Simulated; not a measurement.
**CH3NOSSi (SMILES [H]/N=C1/S[SiH]1O) at CCSD(T)/def2-SVP**

What is the vertical ionisation energy of CH3NOSSi at CCSD(T)/def2-SVP? 

Program for the calculation: unnamed code.

93 further runs of the same task are left out: 93 set aside as unsound or not needed. Runs told in other sessions of the task aren't counted.

### Step 1. The system as given

CH3NOSSi: 8 atoms, total charge 0, spin state singlet. As SMILES, `[H]/N=C1/S[SiH]1O`. Geometry: relaxed at PBE0-D4/def2-TZVP. This is one conformer, not always the lowest.

Bond lengths: N1–C2 1.252 Å, C2–S3 1.831 Å, C2–Si4 1.825 Å, S3–Si4 2.100 Å, Si4–O5 1.628 Å, N1–H6 1.020 Å, Si4–H7 1.472 Å, O5–H8 0.960 Å. Some angles: N1–C2–S3 127.6°, N1–C2–Si4 162.3°, S3–C2–Si4 70.1°, C2–S3–Si4 54.8°, C2–Si4–S3 55.1°, C2–Si4–O5 124.0°, S3–Si4–O5 121.8°, C2–N1–H6 110.6°, C2–Si4–H7 122.3°, S3–Si4–H7 120.6°.

### Step 2. The energy at CCSD(T)/def2-SVP

File job.yaml:

```yaml
basis:
  gaussian: {orbitals: def2-SVP}
crystal:
  periodic: [false, false, false]
  atoms:
    - {symbol: N, position_ang: [0.190900, 1.673800, 1.393300]}
    - {symbol: C, position_ang: [0.219800, 0.565600, 0.811600]}
    - {symbol: S, position_ang: [-0.007900, -1.092800, 1.554500]}
    - {symbol: Si, position_ang: [0.323000, -0.715300, -0.484600]}
    - {symbol: O, position_ang: [-0.831600, -0.972800, -1.603400]}
    - {symbol: H, position_ang: [0.347300, 2.431900, 0.729100]}
    - {symbol: H, position_ang: [1.597600, -1.091500, -1.118200]}
    - {symbol: H, position_ang: [-1.746800, -0.856000, -1.337900]}
scf: {omitted_lower_state_checks: [cluster_reference, increment]}
correlation: {method: ccsd_t, frozen_orbitals: {C: 1, H: 0, "N": 1, O: 1, S: 5, Si: 5}}
accuracy: high
```

Run with:

```
$ dft run job.yaml --threads 1 --pin off --max-ram 2610MiB --events-out events.jsonl --progress --plain --runs-dir runs
```

Log:

```text
Warning: RAYON_NUM_THREADS=1 ignored (pool sized by the plan → 1); use --threads N
Functional definition: HF
  name "HF"
  exchange = exact_x
  correlation = 0
these checks for a lower state are left out or cut short: cluster_reference, increment
2023 factors; integrals over basis functions are off by at most 5.1e-8 eV
mean field evaluation 1: about -23262.9481 eV, gradient 4.2e1 eV
mean field evaluation 2: about -23262.9600 eV, gradient 4.2e1 eV
mean field evaluation 4: about -23266.9254 eV, gradient 3.7e0 eV
mean field evaluation 8: about -23267.0105 eV, gradient 6.1e-1 eV
mean field evaluation 16: about -23267.0153 eV, gradient 3.0e-8 eV
mean field -23267.01529201 eV, -855.0470410320 hartree, gradient 3.0e-8 eV, S^2 0.000000; 0 other end points of the search recorded, 0 dependent functions left out
13 core orbitals not correlated: weight in the atoms' cores, before any rotation towards them, 1.000 or more for the frozen orbitals, at most 0.000 for the correlated occupied ones
reference -23267.01529201 eV, -855.0470410320 hartree; 14, 14 occupied and 66, 66 virtual orbitals, 2023 factors
second order -18.94671931 eV of doubles, -0.00000000 eV of singles
cycle   1  -19.16327570 eV  change   -2.2e-1 eV  update   1.2e-1
cycle   2  -19.70144704 eV  change   -5.4e-1 eV  update   3.6e-2
cycle   3  -19.84837426 eV  change   -1.5e-1 eV  update   1.9e-2
cycle   4  -19.83998586 eV  change    8.4e-3 eV  update   4.8e-3
cycle   5  -19.83994587 eV  change    4.0e-5 eV  update   2.3e-3
cycle   6  -19.84023477 eV  change   -2.9e-4 eV  update   8.3e-4
cycle   7  -19.83974041 eV  change    4.9e-4 eV  update   4.1e-4
cycle   8  -19.83962802 eV  change    1.1e-4 eV  update   1.6e-4
cycle   9  -19.83965695 eV  change   -2.9e-5 eV  update   5.7e-5
cycle  10  -19.83964528 eV  change    1.2e-5 eV  update   2.3e-5
cycle  11  -19.83964221 eV  change    3.1e-6 eV  update   1.1e-5
cycle  12  -19.83964959 eV  change   -7.4e-6 eV  update   5.9e-6
cycle  13  -19.83965232 eV  change   -2.7e-6 eV  update   2.9e-6
cycle  14  -19.83965454 eV  change   -2.2e-6 eV  update   1.2e-6
cycle  15  -19.83965496 eV  change   -4.2e-7 eV  update   4.9e-7
cycle  16  -19.83965473 eV  change    2.4e-7 eV  update   2.3e-7
cycle  17  -19.83965460 eV  change    1.3e-7 eV  update   1.0e-7
cycle  18  -19.83965464 eV  change   -3.7e-8 eV  update   5.8e-8
cycle  19  -19.83965462 eV  change    1.9e-8 eV  update   3.9e-8
cycle  20  -19.83965432 eV  change    3.0e-7 eV  update   1.4e-7
cycle  21  -19.83965434 eV  change   -2.4e-8 eV  update   3.3e-8
cycle  22  -19.83965432 eV  change    2.5e-8 eV  update   1.1e-8
cycle  23  -19.83965432 eV  change  -6.8e-11 eV  update   4.4e-9
cycle  24  -19.83965432 eV  change   1.8e-10 eV  update   1.6e-9
perturbative correction -0.72132242 eV, -0.0265081101 hartree
Total energy: -23287.57626875 eV, -855.8026429905 hartree
Checks for a lower state left out: cluster_reference, increment
```

It took 29 s on 1 thread of Arm Neoverse V2, shared host; peak memory 0.55 GiB.

### Step 3. The doublet cation

File in.yaml:

```yaml
crystal:
  periodic: [false, false, false]
  atoms:
    - {symbol: "N", position_ang: [0.190900, 1.673800, 1.393300]}
    - {symbol: C, position_ang: [0.219800, 0.565600, 0.811600]}
    - {symbol: S, position_ang: [-0.007900, -1.092800, 1.554500]}
    - {symbol: Si, position_ang: [0.323000, -0.715300, -0.484600]}
    - {symbol: O, position_ang: [-0.831600, -0.972800, -1.603400]}
    - {symbol: H, position_ang: [0.347300, 2.431900, 0.729100]}
    - {symbol: H, position_ang: [1.597600, -1.091500, -1.118200]}
    - {symbol: H, position_ang: [-1.746800, -0.856000, -1.337900]}
basis:
  gaussian:
    orbitals: def2-SVP
total_charge: 1
magnetization:
  spin_polarized: true
  initial_magnetization: 1
correlation:
  method: ccsd_t
  frozen_orbitals: {C: 1, H: 0, "N": 1, O: 1, S: 5, Si: 5}
accuracy: high
scf:
  omitted_lower_state_checks: [cluster_reference, increment]
```

Run with:

```
$ dft run in.yaml --threads 1 --pin off --max-ram 2610MiB --events-out events.jsonl --progress --plain --runs-dir runs
```

Log:

```text
Warning: RAYON_NUM_THREADS=1 ignored (pool sized by the plan → 1); use --threads N
[... 4 set-up lines as earlier in the session ...]
these checks for a lower state are left out or cut short: cluster_reference, increment
2022 factors; integrals over basis functions are off by at most 5.1e-8 eV
mean field evaluation 1: about -23251.9958 eV, gradient 3.7e1 eV
mean field evaluation 2: about -23252.0084 eV, gradient 3.7e1 eV
mean field evaluation 4: about -23258.0848 eV, gradient 3.9e0 eV
mean field evaluation 8: about -23258.3665 eV, gradient 9.6e-1 eV
mean field evaluation 16: about -23258.5444 eV, gradient 6.0e-2 eV
mean field evaluation 32: about -23258.4390 eV, gradient 2.3e0 eV
mean field evaluation 64: about -23258.6395 eV, gradient 1.1e-1 eV
mean field -23258.64014571 eV, -854.7392600825 hartree, gradient 6.3e-8 eV, S^2 0.979274; 10 other end points of the search recorded, 0 dependent functions left out
13 core orbitals not correlated: weight in the atoms' cores, before any rotation towards them, 1.000 or more for the frozen orbitals, at most 0.000 for the correlated occupied ones
reference -23258.64014571 eV, -854.7392600825 hartree; 14, 13 occupied and 66, 67 virtual orbitals, 2022 factors
second order -17.56071734 eV of doubles, -0.00000000 eV of singles
cycle   1  -18.10055577 eV  change   -5.4e-1 eV  update   1.3e-1
cycle   2  -18.71006131 eV  change   -6.1e-1 eV  update   5.0e-2
cycle   3  -18.94555709 eV  change   -2.4e-1 eV  update   3.7e-2
cycle   4  -18.97924408 eV  change   -3.4e-2 eV  update   1.9e-2
cycle   5  -18.98311118 eV  change   -3.9e-3 eV  update   1.1e-2
cycle   6  -18.98942339 eV  change   -6.3e-3 eV  update   7.1e-3
cycle   7  -18.99298876 eV  change   -3.6e-3 eV  update   6.6e-3
cycle   8  -18.99374422 eV  change   -7.6e-4 eV  update   6.4e-3
cycle   9  -18.99330184 eV  change    4.4e-4 eV  update   6.4e-3
cycle  10  -18.99384132 eV  change   -5.4e-4 eV  update   6.4e-3
cycle  11  -18.99315280 eV  change    6.9e-4 eV  update   6.4e-3
cycle  12  -18.99316414 eV  change   -1.1e-5 eV  update   6.2e-3
cycle  13  -18.98962535 eV  change    3.5e-3 eV  update   5.6e-3
cycle  14  -18.98202510 eV  change    7.6e-3 eV  update   4.2e-3
cycle  15  -18.97708386 eV  change    4.9e-3 eV  update   2.1e-3
cycle  16  -18.97712942 eV  change   -4.6e-5 eV  update   1.1e-3
cycle  17  -18.97625625 eV  change    8.7e-4 eV  update   5.3e-4
cycle  18  -18.97607340 eV  change    1.8e-4 eV  update   2.6e-4
cycle  19  -18.97595709 eV  change    1.2e-4 eV  update   1.2e-4
cycle  20  -18.97591217 eV  change    4.5e-5 eV  update   6.1e-5
cycle  21  -18.97586783 eV  change    4.4e-5 eV  update   4.1e-5
cycle  22  -18.97585486 eV  change    1.3e-5 eV  update   3.2e-5
cycle  23  -18.97584692 eV  change    7.9e-6 eV  update   2.0e-5
cycle  24  -18.97586555 eV  change   -1.9e-5 eV  update   1.2e-5
cycle  25  -18.97587809 eV  change   -1.3e-5 eV  update   6.3e-6
cycle  26  -18.97588333 eV  change   -5.2e-6 eV  update   3.2e-6
cycle  27  -18.97588527 eV  change   -1.9e-6 eV  update   2.4e-6
cycle  28  -18.97588407 eV  change    1.2e-6 eV  update   2.0e-6
cycle  29  -18.97588344 eV  change    6.3e-7 eV  update   1.9e-6
cycle  30  -18.97588307 eV  change    3.8e-7 eV  update   1.8e-6
cycle  31  -18.97588323 eV  change   -1.6e-7 eV  update   1.8e-6
cycle  32  -18.97588303 eV  change    2.0e-7 eV  update   1.8e-6
cycle  33  -18.97588358 eV  change   -5.6e-7 eV  update   1.9e-6
cycle  34  -18.97588358 eV  change    6.3e-9 eV  update   1.9e-6
cycle  35  -18.97588337 eV  change    2.1e-7 eV  update   1.9e-6
cycle  36  -18.97588393 eV  change   -5.6e-7 eV  update   1.9e-6
cycle  37  -18.97588381 eV  change    1.2e-7 eV  update   1.9e-6
cycle  38  -18.97588364 eV  change    1.7e-7 eV  update   1.9e-6
cycle  39  -18.97588336 eV  change    2.8e-7 eV  update   1.8e-6
cycle  40  -18.97588127 eV  change    2.1e-6 eV  update   1.5e-6
cycle  41  -18.97588003 eV  change    1.2e-6 eV  update   1.0e-6
cycle  42  -18.97587920 eV  change    8.3e-7 eV  update   5.6e-7
cycle  43  -18.97587879 eV  change    4.1e-7 eV  update   2.9e-7
cycle  44  -18.97587892 eV  change   -1.3e-7 eV  update   1.8e-7
cycle  45  -18.97587873 eV  change    1.9e-7 eV  update   1.0e-7
cycle  46  -18.97587876 eV  change   -3.0e-8 eV  update   6.0e-8
cycle  47  -18.97587879 eV  change   -3.0e-8 eV  update   2.3e-8
cycle  48  -18.97587880 eV  change   -9.9e-9 eV  update   1.2e-8
cycle  49  -18.97587881 eV  change   -8.0e-9 eV  update   6.9e-9
cycle  50  -18.97587880 eV  change    3.1e-9 eV  update   4.0e-9
cycle  51  -18.97587880 eV  change    2.4e-9 eV  update   1.8e-9
perturbative correction -0.69551673 eV, -0.0255597684 hartree
Total energy: -23278.31154125 eV, -855.4621705345 hartree
Checks for a lower state left out: cluster_reference, increment
```

Run time: 3.6 min. Hardware: 1 thread of Arm Neoverse V2, shared host; peak memory 1.1 GiB.

### Step 4. Results

Level: CCSD(T)/def2-SVP, 13 core orbitals frozen.

| quantity | value |
| --- | --- |
| singlet CH3NOSSi: total energy | -855.80264 Eh |
| singlet CH3NOSSi: correlation energy (13 core orbitals frozen) | -755.6 mEh |
| singlet CH3NOSSi: (T) correction | -26.51 mEh |
| singlet CH3NOSSi: T1 diagnostic | 0.015 |
| doublet cation: total energy | -855.46217 Eh |
| doublet cation: correlation energy (13 core orbitals frozen) | -722.9 mEh |
| doublet cation: (T) correction | -25.56 mEh |
| doublet cation: ⟨S²⟩ of the reference determinant | 0.979 |
| doublet cation: T1 diagnostic | 0.047 |
| vertical ionisation energy (to the doublet cation) | 9.265 eV |

What this shows: Removing an electron at fixed nuclei costs 9.26 eV (214 kcal/mol). The triples (singlet CH3NOSSi) make up 3.5 % of the correlation energy. ⟨S²⟩ (doublet cation) is 0.98 where a pure doublet has 0.75: the reference is spin-contaminated. The T1 diagnostic (doublet cation) of 0.047 is above the customary mark for such species, so a single reference may not serve. The triples (doublet cation) make up 3.5 % of the correlation energy.
